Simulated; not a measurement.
# Hf2TiO6: a trial structure relaxed, part 4 of 4

Where does this trial cell of Hf2TiO6 go when cell and atoms are let free?

DFT PBE, scalar-relativistic, plane waves, PAW.

## Step 5: Changed: ecutwfc 40.4 Ry, chi_scale 0.1

Input file input.yaml:

```yaml
crystal:
  lattice:
    - [3.5656797836, 0.0, 0.0]
    - [-1.7828398918, 3.0879692744, 0.0]
    - [0.0, 0.0, 8.5899028371]
  atoms:
    - { symbol: Hf, position: [0.3333333333, 0.6666666667, 0.6755145347] }
    - { symbol: Hf, position: [0.6666666667, 0.3333333333, 0.3244854653] }
    - { symbol: Ti, position: [0.0, 0.0, 0.0] }
    - { symbol: O, position: [0.3333333333, 0.6666666667, 0.927517072] }
    - { symbol: O, position: [0.6666666667, 0.3333333333, 0.5877435041] }
    - { symbol: O, position: [0.0, 0.0, 0.2376808736] }
    - { symbol: O, position: [0.0, 0.0, 0.7623191264] }
    - { symbol: O, position: [0.3333333333, 0.6666666667, 0.4122564959] }
    - { symbol: O, position: [0.6666666667, 0.3333333333, 0.072482928] }
basis:
  ecutwfc: "40.4 Ry"
kpoints:
  mp_grid: { grid: [12, 12, 4] }
hamiltonian:
  xc: pbe
scf:
  occupations: { method: gaussian, width: 0.02 }
  initial_density: { chi_scale: 0.1 }
output:
  forces: true
  eigenvalues: true
  stress: true
```

Launch:

```sh
dft run input.yaml --threads 1 --pin off --max-ram 2560MiB --backend cpu --events-out ev --progress --plain --runs-dir out
```

The program printed:

```text
Warning: RAYON_NUM_THREADS=1 ignored (pool sized by the plan → 1); use --threads N
Engine: dft, aarch64-unknown-linux-gnu
Pseudopotentials: kind: paw
Pseudopotential: Hf, paw, valence charge 26, recommended cutoff 420 eV (normal), Hf.paw
Pseudopotential: Ti, paw, valence charge 12, recommended cutoff 420 eV (normal), Ti.paw
Pseudopotential: O, paw, valence charge 6, recommended cutoff 420 eV (normal), O.paw
Functional definition: PBE
  parameter kappa = 0.804
  parameter beta = 0.06672455060314922
  exchange = pbe_x(kappa = kappa, mu = beta*pi^2/3)
  correlation = pbe_c(beta = beta)
Crystal: 9 atoms, lattice volume = 94.581 Å³
Basis set: ecut = 549.6700021689576 eV, 2793 PW (Γ), exchange–correlation on 60×60×144 points (8 copies of the dense FFT grid, shifted against one another)
Bands: 60, of which v1, the nominal top of the filled ones, is band 50 counted from 1 (49 counted from 0)
Symmetry: 12 space group operations
Space group: P-3m1 (ITA 164), of the structure as read, at distance tolerance 4.6e-5 Å
k-points: 69 of 576
Non-local potential: Hf, projectors of the file, l = 0: 3, l = 1: 2, l = 2: 2, l = 3: 3
Non-local potential: Ti, projectors of the file, l = 0: 3, l = 1: 2, l = 2: 3, l = 3: 1
Non-local potential: O, projectors of the file, l = 0: 2, l = 1: 2, l = 2: 1
PAW form: soft (Blöchl's): semilocal exchange-correlation on the pseudo side does not see the compensation charge
PAW one-centre angular grid: Hf, 590 points (default); XC on 64 Gauss nodes
PAW one-centre angular grid: Ti, 590 points (default); XC on 64 Gauss nodes
PAW one-centre angular grid: O, 110 points (default); XC on 64 Gauss nodes
Initial density: superposition of atomic densities (chi_scale 0.1, normalization cell, long waves kept whole (reshape's long-wave potential 1.28 eV rms))
Initial wavefunctions: pseudopotential atomic-orbital guess
Functional: x = pbe(κ = 0.804, μ = 0.2195149727645171), c = pbe(β = 0.06672455060314922)
SCF iter   1: F=—  HF=-37366.766456 eV  |F-HF|=—  |Δ(HF+E_count)|=         —  Δρ=1.23e-1  dr2=4.92e1  ethr=3.10e-3  ⟨swp⟩=6.0  Hψ=13078  notcnv=0  defer=1
preconditioner: auto → Resta (q_TF=auto, 2.754 Å⁻¹)  ε∞=4.9  [insulator: Δε(μ)=0.288 eV  Ē_g=18.708 eV  σ=0.020 eV  W_gap=1.00  n_scr=36 (ndim 8)  ℏωp=37.0 eV  f_vac=0.000  D(μ)=0.00/eV (n_scr^D=0)  ε∞_Penn≈4.9]
SCF iter   2: F=—  HF=-37362.697976 eV  |F-HF|=—  |Δ(HF+E_count)|=    4.07e0  Δρ=6.96e-2  dr2=1.32e1  ethr=3.10e-3  ⟨swp⟩=3.0  Hψ=8987  notcnv=0  defer=276
SCF iter   3: F=—  HF=-37361.146110 eV  |F-HF|=—  |Δ(HF+E_count)|=    1.55e0  Δρ=3.23e-2  dr2=2.45e0  ethr=3.10e-3  ⟨swp⟩=3.3  Hψ=8010  notcnv=0  defer=91
SCF iter   4: F=—  HF=-37360.686556 eV  |F-HF|=—  |Δ(HF+E_count)|=   4.60e-1  Δρ=2.27e-2  dr2=8.16e-1  ethr=2.45e-3  ⟨swp⟩=2.4  Hψ=8219  notcnv=0  defer=77
SCF iter   5: F=—  HF=-37360.594159 eV  |F-HF|=—  |Δ(HF+E_count)|=   9.24e-2  Δρ=1.52e-2  dr2=2.57e-1  ethr=8.16e-4  ⟨swp⟩=4.2  Hψ=8460  notcnv=0  defer=77
SCF iter   6: F=—  HF=-37360.543366 eV  |F-HF|=—  |Δ(HF+E_count)|=   5.08e-2  Δρ=3.05e-3  dr2=8.86e-3  ethr=2.57e-4  ⟨swp⟩=2.7  Hψ=5990  notcnv=0  defer=69
SCF iter   7: F=—  HF=-37360.542351 eV  |F-HF|=—  |Δ(HF+E_count)|=   1.01e-3  Δρ=1.07e-3  dr2=9.43e-4  ethr=8.86e-6  ⟨swp⟩=2.2  Hψ=7950  notcnv=0
automatic band count: iteration 7 solves 59 bands in place of 60: the levels show a gap, and the empty bands left out lie too high to hold charge; the band table lists the bands solved (type scf.n_extra_bands for more)
SCF iter   8: F=—  HF=-37360.542533 eV  |F-HF|=—  |Δ(HF+E_count)|=   1.83e-4  Δρ=3.57e-4  dr2=1.69e-4  ethr=9.43e-7  ⟨swp⟩=2.0  Hψ=6669  notcnv=0
SCF iter   9: F=—  HF=-37360.542573 eV  |F-HF|=—  |Δ(HF+E_count)|=   3.98e-5  Δρ=1.16e-4  dr2=1.64e-5  ethr=1.69e-7  ⟨swp⟩=2.0  Hψ=6575  notcnv=0
SCF iter  10: F=—  HF=-37360.542555 eV  |F-HF|=—  |Δ(HF+E_count)|=   1.84e-5  Δρ=3.51e-5  dr2=9.36e-7  ethr=1.64e-8  ⟨swp⟩=2.0  Hψ=7458  notcnv=0
SCF iter  11: F=—  HF=-37360.542555 eV  |F-HF|=—  |Δ(HF+E_count)|=   4.70e-7  Δρ=1.38e-5  dr2=1.57e-7  ethr=9.36e-10  ⟨swp⟩=2.0  Hψ=7521  notcnv=0
SCF iter  12: F=-37360.542555 eV  HF=-37360.542555 eV  |F-HF|=2.83e-8  |Δ(HF+E_count)|=   1.15e-7  Δρ=6.85e-6  dr2=3.04e-8  ethr=1.00e-10  ⟨swp⟩=6.0  Hψ=17296  notcnv=0
SCF 1 converged in 12 iterations: F = -37360.542555 eV  dr2 = 3.04e-8
SCF converged after 12 iterations
Free energy (F): -37360.542555 eV
Harris-Foulkes:  -37360.542555 eV  (|F-HF|=2.83e-8)
Internal energy: -37360.542555 eV  (E = F + TS)
E sigma→0 (E₀):  -37360.542555 eV
Fermi energy:    15.507239 eV
--- Per-component energies (eV) ---
  E_band       = -96.702402
  E_kinetic    = 2163.447745
  E_local      = -13676.554744  (includes V_loc(G=0)·N_el)
  E_nonlocal   = -2194.304360
  E_hartree    = 6180.060621
  E_xc         = -1141.688881
  E_vxc        = -1221.501380  (∫ρ·V_xc dr)
  E_paw        = -15846.437580  (= ΣΔE_a)
  E_vpaw       = 2472.080437  (= ΣTr[D̂ρ^β])
  E_aug_tail   = 0.003779  (compensation charges beyond the density's cutoff)
  E_ewald      = -12845.069135
  E_smearing   = -0.000000  (= −TS)
  E_closure    = -0.000000  (closes the sum)
  Σ components = -37360.542555   (vs F -37360.542555, Δ=0.00e0)
--- Forces (eV/Å), atoms counted from 1 ---
  atom   1  Hf     0.00000000    -0.00000000    -0.00419596
  atom   2  Hf     0.00000000     0.00000000     0.00419596
  atom   3  Ti    -0.00000000    -0.00000000     0.00000000
  atom   4  O      0.00000000    -0.00000000    -0.00476638
  atom   5  O      0.00000000     0.00000000    -0.00393425
  atom   6  O      0.00000000     0.00000000     0.00495525
  atom   7  O     -0.00000000    -0.00000000    -0.00495525
  atom   8  O     -0.00000000    -0.00000000     0.00393425
  atom   9  O      0.00000000     0.00000000     0.00476638
  max |Σ_I F_I| component: 1.59e-17 eV/Å
--- Stress (GPa, compression-positive) ---
       -0.009100       0.000000       0.000000
        0.000000      -0.009100       0.000000
       -0.000000       0.000000      -0.013749
  P = ⅓ Tr σ = -0.0106 GPa (-0.106 kbar)
--- Band table (eV; the first three rows and the last of 69) ---
  k-point 0: bands = ["-46.7262", "-46.7208", "-42.8733", "-19.1439", "-18.9586", "-18.9586", "-15.5673", "-15.3751", "-15.3083", "-15.3083", "-15.2887", "-15.2887", "-4.4329", "-3.6124", "-3.2022", "-2.2559", "-1.9990", "-1.1900", "3.3734", "3.3734", "3.3778", "3.3778", "3.3812", "3.3948", "3.4172", "3.4172", "3.4274", "3.4274", "3.4309", "3.4312", "3.4770", "3.5837", "9.0085", "9.0085", "9.0705", "9.6243", "9.6243", "10.0935", "10.0935", "10.8776", "11.1124", "11.9197", "12.0798", "12.5273", "12.5273", "12.7784", "12.7784", "13.8074", "13.9182", "13.9182", "16.4277", "16.4277", "18.3555", "18.3555", "18.5325", "18.9833", "18.9833", "19.6688", "19.6688"]
  k-point 1: bands = ["-46.7262", "-46.7208", "-42.8733", "-19.1439", "-18.9586", "-18.9586", "-15.5638", "-15.3789", "-15.3083", "-15.3083", "-15.2888", "-15.2888", "-4.3480", "-3.7966", "-3.1259", "-2.2703", "-1.9229", "-1.2290", "3.3733", "3.3733", "3.3779", "3.3779", "3.3784", "3.3988", "3.4175", "3.4175", "3.4271", "3.4271", "3.4309", "3.4312", "3.4817", "3.5749", "9.0684", "9.0684", "9.2508", "9.5021", "9.5021", "10.1460", "10.1460", "10.3827", "11.4305", "11.6385", "12.4861", "12.4861", "12.5064", "12.9326", "12.9326", "13.5949", "13.7853", "13.7853", "16.4635", "16.4635", "18.4147", "18.4147", "18.5623", "18.8648", "18.8648", "19.7263", "19.7263"]
  k-point 2: bands = ["-46.7262", "-46.7208", "-42.8733", "-19.1440", "-18.9586", "-18.9586", "-15.5600", "-15.3828", "-15.3082", "-15.3082", "-15.2889", "-15.2889", "-4.1631", "-4.0513", "-3.0805", "-2.2741", "-1.8496", "-1.2744", "3.3732", "3.3732", "3.3765", "3.3780", "3.3780", "3.4019", "3.4178", "3.4178", "3.4267", "3.4267", "3.4309", "3.4312", "3.4874", "3.5652", "9.1783", "9.1783", "9.3432", "9.3432", "9.6384", "9.8544", "10.1851", "10.1851", "11.5048", "11.5742", "12.4656", "12.4656", "13.0688", "13.1009", "13.1159", "13.1159", "13.6045", "13.6045", "16.4959", "16.4959", "18.5447", "18.5447", "18.5933", "18.6846", "18.6846", "19.7759", "19.7759"]
  k-point 68: bands = ["-46.7121", "-46.7121", "-42.8648", "-19.1256", "-19.0362", "-19.0362", "-15.5675", "-15.5675", "-15.5639", "-15.5323", "-15.3805", "-15.3805", "-2.8830", "-2.6622", "-2.5829", "-2.5829", "-2.2457", "-2.2457", "3.3877", "3.3877", "3.3931", "3.3931", "3.4042", "3.4042", "3.4042", "3.4061", "3.4144", "3.4144", "3.4150", "3.4212", "3.4257", "3.4257", "9.3033", "9.3033", "9.3504", "9.4737", "9.4737", "9.5973", "10.9953", "11.2747", "11.2747", "11.7726", "12.0307", "12.0307", "12.8838", "13.2840", "13.2840", "13.5548", "13.5548", "14.1379", "16.7914", "16.7914", "17.9012", "17.9012", "18.5899", "18.9869", "19.3089", "19.3089", "19.8212"]
```

It took 94 s on 1 thread of Arm Neoverse N1, shared host; peak memory 0.66 GiB.

```csv
run,ending,energy change,pressure (GPa),gap (eV),force (eV/Å),cycles,time
step 4,converged,0,0.0,1.84,0.00,-,2.5 min
variant,converged,-4.5 meV/atom,0.0,1.84,0.00,12,94 s
```

Changing the cutoff and start moves the energy by -4.5 meV/atom. More plane waves (549.67 against 420 eV) lower the energy, so the reference carries about that much basis error.

## Step 6: Summary of results

This closing draws on all 4 parts. Changes of volume or cell count from the first structure of part 1.

| quantity | value |
| --- | --- |
| symmetry at the end (tolerance 0.02 Å) | space group P-3m1 (No. 164) |
| conventional cell | a = 3.566 Å, b = 3.566 Å, c = 8.590 Å, α = 90.00°, β = 90.00°, γ = 120.00° |
| volume | 10.51 Å³/atom |
| energy over the elements (uncorrected; H, N, O, F and Cl as molecules) | -3.14 eV/atom |
| gap on the mesh | 1.84 eV |

The space group P-3m1 (No. 164) is kept, and the volume per atom shrinks by 12.4 % from the first guess. A negative formation energy is needed for stability but isn't enough; other structures and compounds were not set against it here. No finished test with a distortion of lower symmetry is shown, so the end may be a saddle point. These runs have no spin-orbit coupling; with Hf it would split and shift bands. Other magnetic orders were not searched.
